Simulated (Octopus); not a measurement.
# SnH2BrCl (SMILES [Cl][SnH2][Br]), step by step, part 2 of 4

Octopus 16.4. The steps go on from the part before.

**3. Energy and gradient at PBE (scalar, in the pseudopotentials, pseudodojo_pbe potentials, box margin 4 angstrom, extra states 0, grid spacing 0.17 angstrom, mix field default) (run 2)**

geometry.xyz reads:

```xyz
5

Cl    -2.012880     0.533040    -0.741700
Sn     0.065020     0.093140     0.188400
Br     1.204020    -1.496660    -1.311500
H     -0.196780    -0.675260     1.677600
H      0.940620     1.545740     0.187200
```

Run with:

```bash
$ OMP_NUM_THREADS=1 octopus > gs.log
```

What it wrote:

```text
Version                : 16.4
************************** Calculation Mode **************************
Input: [CalculationMode = gs]
Input: [SpinComponents = unpolarized]
******************************* Space ********************************
Octopus will run in 3 dimension(s).
Octopus will treat the system as periodic in 0 dimension(s).
Input: [AllElectronType = no]
Input: [PseudopotentialSet = pseudodojo_pbe]
Reading Coordinates from geometry.xyz
****************************** Species *******************************
  Species 'Cl'
    type             : pseudopotential
    file format      : UPF2
    valence charge   : 7.0
    atomic number    :  17
    form on file     : kleinman-bylander
    lmax             : 2
    llocal           : -1
    projectors per l : 2
    total projectors : 6
    application form : kleinman-bylander
    orbitals         :  4
    bound orbitals   :  4
  Species 'Sn'
    type             : pseudopotential
    file format      : UPF2
    valence charge   : 14.0
    atomic number    :  50
    form on file     : kleinman-bylander
    lmax             : 2
    llocal           : -1
    projectors per l : 2
    total projectors : 6
    application form : kleinman-bylander
    orbitals         :  9
    bound orbitals   :  9
  Species 'Br'
    type             : pseudopotential
    file format      : UPF2
    valence charge   : 7.0
    atomic number    :  35
    form on file     : kleinman-bylander
    lmax             : 2
    llocal           : -1
    projectors per l : 2
    total projectors : 6
    application form : kleinman-bylander
    orbitals         :  4
    bound orbitals   :  4
  Species 'H'
    type             : pseudopotential
    file format      : UPF2
    valence charge   : 1.0
    atomic number    :   1
    form on file     : kleinman-bylander
    lmax             : 1
    llocal           : -1
    projectors per l : 2
    total projectors : 4
    application form : kleinman-bylander
    orbitals         :  1
    bound orbitals   :  1
***************************** Symmetries *****************************
Symmetry elements : (sigma)
Symmetry group    : Cs
Input: [CurvMethod = curv_affine]
Input: [DerivativesStencil = stencil_star]
Input: [SmearingFunction = semiconducting]
Input: [SymmetrizeDensity = no]
******************************* States *******************************
Total electronic charge  =       30.000
Number of states         =       15
States block-size        =        4
************************** Parallelization ***************************
Info: Octopus will run in *serial*
******************************** Grid ********************************
Simulation Box:
  Type = minimum
  Radius  [A] =   4.000
Main mesh:
  Spacing [A] = ( 0.170, 0.170, 0.170)    volume/point [A^3] =      0.00491
  # inner mesh =     129052
  # total mesh =     178235
  Grid Cutoff [eV] =  1301.142306    Grid Cutoff [Ry] =    95.632204
Input: [StatesPack = yes]
Input: [StatesOrthogonalization = cholesky_serial]
Info: the XCFunctional has been selected to match the pseudopotentials
      used in the calculation.
**************************** Theory Level ****************************
Input: [TheoryLevel = kohn_sham]
Exchange-correlation:
  Exchange
    Perdew, Burke & Ernzerhof (GGA)
  Correlation
    Perdew, Burke & Ernzerhof (GGA)
****************************** Hartree *******************************
Input: [DressedOrbitals = no]
The chosen Poisson solver is 'interpolating scaling functions'
Input: [FilterPotentials = filter_TS]
Info: Pseudopotential for Cl
  Radii for localized parts:
    local part     =  1.2 A
    non-local part =  1.3 A
    orbitals       =  4.2 A
Info: Pseudopotential for Sn
  Radii for localized parts:
    local part     =  1.1 A
    non-local part =  1.6 A
    orbitals       =  6.2 A
Info: Pseudopotential for Br
  Radii for localized parts:
    local part     =  1.2 A
    non-local part =  1.5 A
    orbitals       =  4.5 A
Info: Pseudopotential for H
  Radii for localized parts:
    local part     =  1.0 A
    non-local part =  0.8 A
    orbitals       =  4.6 A
Input: [RelativisticCorrection = non_relativistic]
Input: [DFTULevel = dft_u_none]
Input: [MagneticConstrain = 0]
****************** Approximate memory requirements *******************
Mesh
  global  :       1.4 MiB
  local   :       5.4 MiB
  total   :       6.8 MiB
States
  real    :      20.4 MiB (par_kpoints + par_states + par_domains)
  complex :      40.8 MiB (par_kpoints + par_states + par_domains)
Info: Generating external potential
      done.
Input: [InteractionTiming = timing_exact]
Info: Octopus initialization completed.
Info: Starting calculation mode.
Info: Allocating ground state wave-functions
      Block       1 contains       4 states:       1 -       4
      Block       2 contains       4 states:       5 -       8
      Block       3 contains       4 states:       9 -      12
      Block       4 contains       3 states:      13 -      15
Info: Ground-state allocation done.
Info: Could not find 'restart/gs' directory for restart.
Info: No restart information will be read.
** Warning:
**   Unable to read wavefunctions.
**   Starting from scratch!
**************************** Eigensolver *****************************
Input: [Eigensolver = cg]
Input: [Preconditioner = pre_filter]
Input: [PreconditionerFilterFactor = 0.5000]
Input: [SubspaceDiagonalization = standard]
Input: [MixField = potential] (what to mix during SCF cycles)
Input: [MixingScheme = broyden]
Info: Mixing uses    4 steps and restarts after   20 steps.
Input: [LCAOStart = lcao_states]
Input: [LCAOScaleFactor = 1.000]
Input: [LCAOMaximumOrbitalRadius = 10.58 A]
Info: Double-precision storage for     4 extra orbitals will be allocated.
Info: Unnormalized total charge =     29.996230
Info: Renormalized total charge =     30.000000
Info: Setting up Hamiltonian.
Info: Performing initial LCAO calculation with     19 orbitals.
Info: Getting Hamiltonian matrix elements.
Eigenvalues [eV]
 #st  Spin   Eigenvalue      Occupation
   1   --   -26.735448       2.000000
   2   --   -26.715239       2.000000
   3   --   -26.614985       2.000000
   4   --   -26.514919       2.000000
   5   --   -26.467331       2.000000
   6   --   -21.635154       2.000000
   7   --   -20.828432       2.000000
   8   --   -13.530254       2.000000
   9   --   -10.059573       2.000000
  10   --   -10.009112       2.000000
  11   --    -9.687387       2.000000
  12   --    -8.933039       2.000000
  13   --    -8.884385       2.000000
  14   --    -8.261104       2.000000
  15   --    -8.180493       2.000000
Info: Ground-state restart information will be written to 'restart/gs'.
Info: SCF using real wavefunctions.
Info: Starting SCF iteration.
*********************** SCF CYCLE ITER #    1 ************************
 etot  = -3.04688160E+03 abs_ev   =  3.57E+00 rel_ev   =  7.01E-03
 ediff =        1.12E+02 abs_dens =  2.67E+00 rel_dens =  8.90E-02
Converged eigenvectors: 0
#  State  Eigenvalue [eV]  Occupation    Error
      1      -26.763201    2.000000   ( 1.6E-02)
      2      -26.742170    2.000000   ( 1.6E-02)
      3      -26.634783    2.000000   ( 1.4E-02)
      4      -26.524248    2.000000   ( 9.4E-03)
      5      -26.476099    2.000000   ( 9.1E-03)
      6      -21.683455    2.000000   ( 1.5E-02)
      7      -20.863450    2.000000   ( 1.3E-02)
      8      -13.916533    2.000000   ( 6.1E-02)
      9      -10.428301    2.000000   ( 4.1E-02)
     10      -10.297055    2.000000   ( 4.1E-02)
     11       -9.876647    2.000000   ( 3.7E-02)
     12       -9.050918    2.000000   ( 2.8E-02)
     13       -9.003406    2.000000   ( 2.8E-02)
     14       -8.323507    2.000000   ( 2.3E-02)
     15       -8.260583    2.000000   ( 2.4E-02)
                                                                     ^
*********************** SCF CYCLE ITER #    2 ************************
 etot  = -3.07718255E+03 abs_ev   =  1.98E+00 rel_ev   =  3.87E-03
 ediff =        1.11E+00 abs_dens =  8.39E-01 rel_dens =  2.80E-02
Converged eigenvectors: 0
#  State  Eigenvalue [eV]  Occupation    Error
      1      -27.704243    2.000000   ( 4.7E-03)
      2      -27.676232    2.000000   ( 4.2E-03)
      3      -27.610606    2.000000   ( 4.3E-03)
      4      -27.501890    2.000000   ( 2.9E-03)
      5      -27.484446    2.000000   ( 2.8E-03)
      6      -21.026820    2.000000   ( 7.4E-03)
      7      -20.398574    2.000000   ( 6.3E-03)
      8      -14.017050    2.000000   ( 1.1E-02)
      9      -10.278156    2.000000   ( 9.6E-03)
     10       -9.936630    2.000000   ( 1.1E-02)
     11       -9.622757    2.000000   ( 1.1E-02)
     12       -8.433544    2.000000   ( 8.2E-03)
     13       -8.413908    2.000000   ( 7.4E-03)
     14       -7.885793    2.000000   ( 5.9E-03)
     15       -7.843498    2.000000   ( 5.8E-03)
                                                                     ^
[eigenvalue tables of the cycles between left out]
*********************** SCF CYCLE ITER #    3 ************************
 etot  = -3.06984265E+03 abs_ev   =  6.11E+00 rel_ev   =  1.21E-02
 ediff =        2.70E-01 abs_dens =  1.95E-01 rel_dens =  6.49E-03
*********************** SCF CYCLE ITER #    4 ************************
 etot  = -3.05372775E+03 abs_ev   =  1.09E+01 rel_ev   =  2.21E-02
 ediff =        5.92E-01 abs_dens =  2.30E-01 rel_dens =  7.68E-03
*********************** SCF CYCLE ITER #    5 ************************
 etot  = -3.05078909E+03 abs_ev   =  1.91E+00 rel_ev   =  3.87E-03
 ediff =        1.08E-01 abs_dens =  6.21E-02 rel_dens =  2.07E-03
*********************** SCF CYCLE ITER #    6 ************************
 etot  = -3.05445974E+03 abs_ev   =  1.60E+00 rel_ev   =  3.23E-03
 ediff =        1.35E-01 abs_dens =  6.59E-02 rel_dens =  2.20E-03
*********************** SCF CYCLE ITER #    7 ************************
 etot  = -3.05323276E+03 abs_ev   =  5.59E-01 rel_ev   =  1.13E-03
 ediff =        4.51E-02 abs_dens =  2.07E-02 rel_dens =  6.90E-04
*********************** SCF CYCLE ITER #    8 ************************
 etot  = -3.05331241E+03 abs_ev   =  1.29E-01 rel_ev   =  2.61E-04
 ediff =        2.93E-03 abs_dens =  8.73E-03 rel_dens =  2.91E-04
*********************** SCF CYCLE ITER #    9 ************************
 etot  = -3.05315615E+03 abs_ev   =  6.68E-02 rel_ev   =  1.35E-04
 ediff =        5.74E-03 abs_dens =  3.52E-03 rel_dens =  1.17E-04
*********************** SCF CYCLE ITER #   10 ************************
 etot  = -3.05313138E+03 abs_ev   =  9.88E-03 rel_ev   =  2.00E-05
 ediff =        9.10E-04 abs_dens =  8.24E-04 rel_dens =  2.75E-05
*********************** SCF CYCLE ITER #   11 ************************
 etot  = -3.05317198E+03 abs_ev   =  2.50E-02 rel_ev   =  5.06E-05
 ediff =        1.49E-03 abs_dens =  8.18E-04 rel_dens =  2.73E-05
*********************** SCF CYCLE ITER #   12 ************************
 etot  = -3.05316021E+03 abs_ev   =  5.95E-03 rel_ev   =  1.20E-05
 ediff =        4.32E-04 abs_dens =  1.70E-04 rel_dens =  5.65E-06
*********************** SCF CYCLE ITER #   13 ************************
 etot  = -3.05315087E+03 abs_ev   =  3.91E-03 rel_ev   =  7.92E-06
 ediff =        3.43E-04 abs_dens =  2.40E-04 rel_dens =  7.99E-06
*********************** SCF CYCLE ITER #   14 ************************
 etot  = -3.05315475E+03 abs_ev   =  1.50E-03 rel_ev   =  3.05E-06
 ediff =        1.42E-04 abs_dens =  1.29E-04 rel_dens =  4.30E-06
*********************** SCF CYCLE ITER #   15 ************************
 etot  = -3.05315286E+03 abs_ev   =  1.38E-03 rel_ev   =  2.80E-06
 ediff =        6.96E-05 abs_dens =  5.33E-05 rel_dens =  1.78E-06
*********************** SCF CYCLE ITER #   16 ************************
 etot  = -3.05315244E+03 abs_ev   =  8.19E-05 rel_ev   =  1.66E-07
 ediff =        1.52E-05 abs_dens =  1.72E-05 rel_dens =  5.74E-07
Converged eigenvectors: 0
#  State  Eigenvalue [eV]  Occupation    Error
      1      -27.237248    2.000000   ( 2.6E-07)
      2      -27.153485    2.000000   ( 2.8E-07)
      3      -27.128714    2.000000   ( 3.5E-07)
      4      -27.031181    2.000000   ( 7.6E-07)
      5      -27.024138    2.000000   ( 7.0E-07)
      6      -20.320766    2.000000   ( 1.5E-06)
      7      -19.786597    2.000000   ( 1.0E-06)
      8      -13.367075    2.000000   ( 3.3E-07)
      9       -9.411324    2.000000   ( 7.1E-07)
     10       -9.330946    2.000000   ( 8.1E-07)
     11       -9.092263    2.000000   ( 6.8E-07)
     12       -7.776037    2.000000   ( 7.0E-07)
     13       -7.702518    2.000000   ( 1.0E-06)
     14       -7.313535    2.000000   ( 1.6E-06)
     15       -7.230825    2.000000   ( 2.8E-07)
                                                                     ^
*********************** SCF CYCLE ITER #   17 ************************
 etot  = -3.05315249E+03 abs_ev   =  9.62E-05 rel_ev   =  1.95E-07
 ediff =        1.73E-06 abs_dens =  5.80E-06 rel_dens =  1.93E-07
Converged eigenvectors: 2
#  State  Eigenvalue [eV]  Occupation    Error
      1      -27.237249    2.000000   ( 6.3E-08)
      2      -27.153487    2.000000   ( 7.4E-08)
      3      -27.128715    2.000000   ( 2.0E-07)
      4      -27.031183    2.000000   ( 1.5E-07)
      5      -27.024139    2.000000   ( 1.0E-07)
      6      -20.320767    2.000000   ( 3.3E-07)
      7      -19.786606    2.000000   ( 6.2E-07)
      8      -13.367077    2.000000   ( 1.1E-07)
      9       -9.411327    2.000000   ( 1.1E-07)
     10       -9.330946    2.000000   ( 1.3E-07)
     11       -9.092269    2.000000   ( 2.5E-07)
     12       -7.776038    2.000000   ( 1.6E-07)
     13       -7.702518    2.000000   ( 1.6E-07)
     14       -7.313544    2.000000   ( 5.5E-07)
     15       -7.230834    2.000000   ( 2.1E-07)
                                                                     ^
Info: SCF converged in   17 iterations
** Warning:
**   Some of the states are not fully converged!
Info: Number of matrix-vector products:       3840
Octopus emitted 2 warnings.
```

Run time: 45 s. Hardware: 1 thread of Intel Xeon Platinum 8259CL at 2.50GHz (Skylake/Cascade Lake), shared host; peak memory 0.15 GiB.

Runs 3 to 4 aren't shown in full; the table further down has their settings and results.

[end of part 2 of 4]
